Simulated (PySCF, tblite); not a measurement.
# C₅H₄N₂S: geometry, infrared bands and NMR shifts

Wanted: the infrared bands and NMR shifts of C₅H₄N₂S (`C#Cc1snnc1C`), by calculation.

The runs use tblite 0.8.0 and PySCF 2.14.0, with density-fitted response routines of our own; the level of theory stands in each step. All values are computed, except where a source is named. Atoms are numbered from 0 throughout.

## 1. Starting geometry

12 atoms, charge 0, multiplicity 1; geometry from: force field or distance geometry start.

Bonds of the start (Å): C0–C1 1.22, C1–C2 1.42, C2–S3 1.67, S3–N4 1.83, N4–N5 1.25, N5–C6 1.29, C6–C7 1.52, C6–C2 1.37, C0–H8 1.06, C7–H9 1.12, C7–H10 1.10, C7–H11 1.13.

## 2. Relaxing the molecule with GFN2-xTB

Job settings and geometry (Å):

```
{"job": {"kind": "relax", "xc": "GFN2-xTB", "basis": "xTB"}, "charge": 0, "multiplicity": 1}
C      2.239900    -1.136000     1.258100
C      1.535600    -0.389500     0.590900
C      0.744300     0.492900    -0.187300
S      1.249000     1.852500    -1.008400
N     -0.375200     2.346400    -1.701600
N     -1.061800     1.414000    -1.224700
C     -0.595000     0.474100    -0.475300
C     -1.472600    -0.633200     0.095400
H      2.851800    -1.774500     1.843200
H     -2.508500    -0.530200    -0.311900
H     -1.020400    -1.612800    -0.112100
H     -1.586000    -0.504400     1.207800
```

Command:

```sh
OMP_NUM_THREADS=1 python probes_run.py task.json out
```

This one command runs all jobs of the session in turn.

What it wrote:

```text
step      E/eV     max force
  0    -590.60086    4.571
  1    -591.13523    3.925
  2    -591.19670    6.152
  3    -591.45175    1.201
  4    -591.50013    0.888
  5    -591.53120    0.602
  6    -591.54507    0.540
  7    -591.55666    0.333
  8    -591.56079    0.155
  9    -591.56278    0.106
 10    -591.56381    0.101
 11    -591.56469    0.095
 12    -591.56517    0.050
 13    -591.56537    0.031
 14    -591.56548    0.034
 15    -591.56561    0.036
 16    -591.56575    0.038
 17    -591.56588    0.035
 18    -591.56600    0.035
 19    -591.56614    0.037
 20    -591.56628    0.047
 21    -591.56641    0.036
 22    -591.56648    0.026
 23    -591.56652    0.025
 24    -591.56657    0.030
 25    -591.56664    0.033
 26    -591.56674    0.031
 27    -591.56684    0.031
 28    -591.56693    0.026
 29    -591.56702    0.032
 30    -591.56711    0.034
 31    -591.56722    0.032
 32    -591.56735    0.032
 33    -591.56748    0.031
 34    -591.56757    0.020
 35    -591.56760    0.013
 36    -591.56762    0.012
 37    -591.56764    0.009
```

Hardware: 1 thread of Arm Neoverse V2, shared host.

The steps of the relaxation: (not every step is listed)

| step | energy from step 0 (eV) | largest force (eV/Å) |
| --- | --- | --- |
| 0 | 0.0000 | 4.5714 |
| 1 | -0.5344 | 3.9250 |
| 2 | -0.5958 | 6.1523 |
| 3 | -0.8509 | 1.2013 |
| 4 | -0.8993 | 0.8880 |
| 5 | -0.9303 | 0.6024 |
| 6 | -0.9442 | 0.5400 |
| 7 | -0.9558 | 0.3326 |
| 8 | -0.9599 | 0.1553 |
| 10 | -0.9629 | 0.1012 |
| 12 | -0.9643 | 0.0505 |
| 14 | -0.9646 | 0.0342 |
| 16 | -0.9649 | 0.0376 |
| 18 | -0.9651 | 0.0350 |
| 20 | -0.9654 | 0.0465 |
| 22 | -0.9656 | 0.0260 |
| 24 | -0.9657 | 0.0301 |
| 26 | -0.9659 | 0.0310 |
| 28 | -0.9661 | 0.0262 |
| 30 | -0.9662 | 0.0339 |
| 32 | -0.9665 | 0.0319 |
| 33 | -0.9666 | 0.0308 |
| 34 | -0.9667 | 0.0203 |
| 35 | -0.9667 | 0.0135 |
| 36 | -0.9668 | 0.0118 |
| 37 | -0.9668 | 0.0094 |

Close pairs (by a distance rule), those that changed most:

| bond | before (Å) | after (Å) | change (Å) |
| --- | --- | --- | --- |
| S3–N4 | 1.834 | 1.657 | -0.177 |
| C2–S3 | 1.667 | 1.726 | +0.059 |
| N5–C6 | 1.290 | 1.339 | +0.049 |
| C6–C7 | 1.524 | 1.485 | -0.038 |
| C7–H11 | 1.126 | 1.090 | -0.036 |
| C7–H9 | 1.118 | 1.086 | -0.032 |
| C1–C2 | 1.418 | 1.394 | -0.024 |
| C2–C6 | 1.370 | 1.392 | +0.022 |

The next job starts from the end point, and lists it.

## 3. Vibrational analysis with GFN2-xTB

Job settings and geometry (Å):

```
{"job": {"kind": "ir", "xc": "GFN2-xTB", "basis": "xTB"}, "charge": 0, "multiplicity": 1}
C      2.252654    -1.066431     1.216779
C      1.555480    -0.335290     0.564580
C      0.744161     0.507052    -0.193166
S      1.316200     1.900851    -1.034276
N     -0.210268     2.225398    -1.590244
N     -1.075228     1.398227    -1.205331
C     -0.625354     0.409356    -0.422659
C     -1.533639    -0.638326     0.110299
H      2.859689    -1.703337     1.787569
H     -2.510658    -0.532313    -0.351677
H     -1.134275    -1.629345    -0.098020
H     -1.637564    -0.536527     1.190119
```

What it wrote:

```text
mode    cm-1     km/mol
  1     -43.0      0.11
  2     112.0      0.18
  3     132.3      2.73
  4     221.7      1.04
  5     281.6      2.40
  6     376.7      0.89
  7     411.5      0.27
  8     490.1      2.93
  9     512.7      6.97
 10     625.2      5.00
 11     626.6      5.46
 12     656.2      4.39
 13     659.0     11.31
 14     680.3     42.39
 15     822.2     28.06
 16     969.6     51.04
 17     995.1      0.76
 18    1032.8      8.34
 19    1201.5     13.82
 20    1349.0     21.10
 21    1367.8    108.82
 22    1401.6     35.08
 23    1458.4     10.83
 24    1467.8      1.91
 25    1488.3     61.07
 26    2238.6      1.57
 27    3008.0     15.08
 28    3025.9     10.35
 29    3065.0      5.20
 30    3398.4     13.82
```

Which atoms move in the most intense modes:

| cm⁻¹ | km/mol | atoms |
| --- | --- | --- |
| 680 | 42.4 | N4 44 %, S3 24 % |
| 822 | 28.1 | N4 45 %, N5 23 % |
| 970 | 51.0 | C2 52 %, N5 18 %, C7 11 % |
| 1349 | 21.1 | C6 38 %, N5 26 %, C2 20 % |
| 1368 | 108.8 | N4 33 %, N5 26 %, C6 16 % |
| 1402 | 35.1 | C7 21 %, H9 20 %, H11 19 %, H10 19 % |
| 1488 | 61.1 | C6 46 %, C2 33 % |
| 3008 | 15.1 | H11 81 %, H10 11 % |

## 4. NMR shieldings: PBE0/pcSseg-1

The job, as its differences from that of step 3:

```diff
@@ -1,2 +1,2 @@
-{"job": {"kind": "ir", "xc": "GFN2-xTB", "basis": "xTB"}, "charge": 0, "multiplicity": 1}
+{"job": {"kind": "nmr", "xc": "PBE0", "basis": "pcSseg-1"}, "charge": 0, "multiplicity": 1}
 C      2.252654    -1.066431     1.216779
```

Level: GIAO PBE0/pcSseg-1 NMR shielding, non-relativistic, gas phase.

What it wrote:

```text
coarse grid: 11664 points
cycle   1  E = -699.8876926237  dE =  1.599e+00  |g| = 4.238e-01  |ddm| = 3.978e+00
cycle   2  E = -699.8685872038  dE =  1.911e-02  |g| = 4.867e-01  |ddm| = 1.157e+00
cycle   3  E = -699.9234050656  dE = -5.482e-02  |g| = 1.647e-01  |ddm| = 7.086e-01
cycle   4  E = -699.9294960300  dE = -6.091e-03  |g| = 5.190e-02  |ddm| = 1.971e-01
cycle   5  E = -699.9300899336  dE = -5.939e-04  |g| = 1.418e-02  |ddm| = 6.536e-02
cycle   6  E = -699.9301177988  dE = -2.787e-05  |g| = 1.019e-02  |ddm| = 2.883e-02
cycle   7  E = -699.9301416336  dE = -2.383e-05  |g| = 1.250e-03  |ddm| = 1.359e-02
cycle   8  E = -699.9301419681  dE = -3.345e-07  |g| = 4.024e-04  |ddm| = 1.707e-03
final grid: 111264 points
cycle   9  E = -699.9785086437  dE = -2.008e-05  |g| = 8.596e-03  |ddm| = 6.168e-02
cycle  10  E = -699.9784712300  dE =  3.741e-05  |g| = 1.447e-02  |ddm| = 2.508e-02
cycle  11  E = -699.9785259341  dE = -5.470e-05  |g| = 2.600e-03  |ddm| = 1.885e-02
cycle  12  E = -699.9785276686  dE = -1.735e-06  |g| = 3.579e-04  |ddm| = 3.228e-03
cycle  13  E = -699.9785276966  dE = -2.797e-08  |g| = 1.706e-04  |ddm| = 6.259e-04
cycle  14  E = -699.9785277018  dE = -5.198e-09  |g| = 9.043e-05  |ddm| = 3.131e-04
cycle  15  E = -699.9785277037  dE = -1.846e-09  |g| = 2.329e-05  |ddm| = 1.214e-04
cycle  16  E = -699.9785277038  dE = -1.205e-10  |g| = 5.875e-06  |ddm| = 2.622e-05
converged SCF energy = -699.9785277038

GIAO shielding tensors (ppm)
atom      isotropic    diamagn.    paramagn.     s11        s22        s33       span
  0 C       78.111     260.735    -182.624     23.415     44.038    166.878    143.463
  1 C      110.130     242.500    -132.370     10.349     16.647    303.393    293.045
  2 C       44.167     264.785    -220.618    -40.710     42.822    130.389    171.100
  3 S      -87.037    1055.739   -1142.776   -517.270    114.994    141.165    658.434
  4 N     -195.951     320.823    -516.774   -540.006   -174.936    127.088    667.094
  5 N     -207.377     327.317    -534.694   -575.243   -189.028    142.141    717.384
  6 C       24.141     252.585    -228.444    -49.891     28.323     93.989    143.880
  7 C      171.413     246.801     -75.389    157.882    168.987    187.369     29.487
  8 H       27.587      34.091      -6.503     24.137     24.888     33.736      9.599
  9 H       28.196      27.598       0.597     23.274     26.421     34.892     11.617
 10 H       28.857      28.823       0.035     23.991     28.534     34.047     10.056
 11 H       28.912      28.406       0.506     24.474     27.512     34.749     10.274
```

It took 21 s on 1 thread of Arm Neoverse V2, shared host; peak memory 0.79 GiB.

Shifts follow as δ = σ(reference) − σ, with reference shieldings (ppm) from runs at the same level and on the same kind of geometry: ¹H TMS 31.72, ¹³C TMS 186.9, ¹⁵N NH3 267.7, ³³S CS2 504. The references are single molecules in the gas phase, so shifts against H2O, NH3 or PH3 are not on the usual liquid scales. Atoms listed in one row are averaged.

| atoms | environment | σ (ppm) | δ (ppm) | δ scaled to CDCl3 |
| --- | --- | --- | --- | --- |
| C6 | substituted aromatic carbon next to a ring nitrogen | 24.1 | 162.8 | 157.0 |
| C2 | substituted aromatic carbon next to the ring sulfur | 44.2 | 142.8 | 133.0 |
| C0 | terminal alkyne carbon | 78.1 | 108.8 | 104.3 |
| C1 | alkyne carbon | 110.1 | 76.8 | 73.0 |
| C7 | methyl carbon on an aromatic ring | 171.4 | 15.5 | 13.2 |
| H8 | hydrogen on a terminal alkyne carbon | 27.59 | 4.13 | 4.00 |
| H9, H10, H11 | hydrogen on a methyl carbon on an aromatic ring | 28.65 | 3.06 | 2.99 |
| S3 | aromatic ring sulfur | -87 | 591 | – |
| N5 | pyridine-type nitrogen of an azole | -207.4 | 475.1 | – |
| N4 | pyridine-type nitrogen of an azole | -196.0 | 463.7 | – |

The scaled column applies a straight-line fit of computed shieldings to shifts measured in CDCl3, with any fitted terms for Cl, Br or S neighbours (root-mean-square error 0.16 ppm for H, 1.9 ppm for C).

The run also stored atomic charges by several schemes (e):

| atoms | Mulliken | IAO | Hirshfeld | ESP fit |
| --- | --- | --- | --- | --- |
| C0 | -0.37 | -0.21 | -0.08 | -0.27 |
| C1 | 0.52 | -0.03 | -0.05 | -0.12 |
| C2 | -0.65 | -0.20 | -0.03 | -0.04 |
| S3 | 0.49 | 0.49 | 0.19 | 0.22 |
| N4 | -0.26 | -0.30 | -0.12 | -0.20 |
| N5 | -0.22 | -0.13 | -0.10 | -0.32 |
| C6 | 0.15 | 0.09 | 0.05 | 0.53 |
| C7 | -0.14 | -0.44 | -0.11 | -0.55 |

Mayer bond orders: C0–C1 2.25, C1–C2 0.94, C2–S3 1.26, S3–N4 1.14, N4–N5 1.53, N5–C6 1.28, C6–C7 1.09, C6–C2 1.35.

Ring of atoms C2, S3, N4, N5, C6: NICS(0) -12.1, NICS(1) -12.9, NICS(1)zz -29.9 ppm.

Orbitals, density, ELF and potential are computed afterwards from the orbital file.

Frontier orbitals at PBE0/pcSseg-1, with the share of their density that lies nearest to each atom:

| orbital | energy (eV) | lies on |
| --- | --- | --- |
| HOMO | -7.48 | N4, N5 about 23 % each; C0, C6 about 13 % each; C2 9 % |
| LUMO | -2.17 | N4 22 %; S3 21 %; C2 18 % |

ELF in a plane through or near 10 of the atoms.

Ten even steps from '0' (0.00) to '9' (1.00):
```
0000000000000000000000000000
0000000000001210000000000000
0000000000025651000000000000
0000000000269984016620000000
0000000000168314479961000000
0000000000046284759951000000
0000001221016736636300000000
0000003566555550375652000000
0000025688483874643996000000
0001798237767585388996000000
0006999328752154630120000000
0004999767620057665200000000
0000586345200251389950000000
0000000011000365499980000000
0000000000000122259820000000
0000000000000000012100000000
0000000000000000000000000000
0000000000000000000000000000
0000000000000000000000000000
0000000000000000000000000000
```
The map spans 12.7 Å across and 10.3 Å up, centred on the molecule. Atoms in the plane (x, y in Å): C0 (-2.8, 0.0), C1 (-1.6, 0.4), C2 (-0.3, 0.9), S3 (0.1, 2.5), N4 (1.7, 2.1), N5 (1.9, 0.9), C6 (0.8, 0.1), C7 (1.0, -1.4), H8 (-3.8, -0.4), H9 (2.0, -1.6).

On the surface of density 0.002 e/bohr³ the electrostatic potential runs from -1.56 V near N5 to 1.73 V near H8.

## 5. What came out

| quantity | value |
| --- | --- |
| strongest single infrared mode (GFN2-xTB) | 1368 cm⁻¹, 109 km/mol |
| zero-point energy (GFN2-xTB) | 48.7 kcal/mol |
| ¹³C shifts against TMS (PBE0/pcSseg-1) | 162.8, 142.8, 108.8, 76.8, 15.5 ppm |
| ¹H shifts against TMS (PBE0/pcSseg-1) | 4.13, 3.06 ppm |
| ³³S shifts against CS2 (PBE0/pcSseg-1) | 591 ppm |
| ¹⁵N shifts against NH3 (PBE0/pcSseg-1) | 475.1, 463.7 ppm |
| surface potential, least and greatest | -1.56 V and 1.73 V |

**Reading.** The optimisation took 37 steps and gained 0.967 eV; among the bonded pairs, S3–N4 changed most, from 1.834 to 1.657 Å. The lowest mode is imaginary (43i cm⁻¹), so the xTB geometry is not a minimum. GFN2-xTB is a fitted tight-binding method: band positions and strengths are rough. Its intensities can rank the bands wrongly. At PBE0/pcSseg-1: The largest span, 717 ppm, is at N5, where the paramagnetic term is -535 ppm. NICS(1)zz of -30 ppm above the planar ring from C2 marks a diatropic (aromatic) ring current. At PBE0/pcSseg-1, counted by nearest atom on the grid, the HOMO lies on N4, N5 about 23 % each; C0, C6 about 13 % each, the LUMO on N4 22 %; S3 21 %.
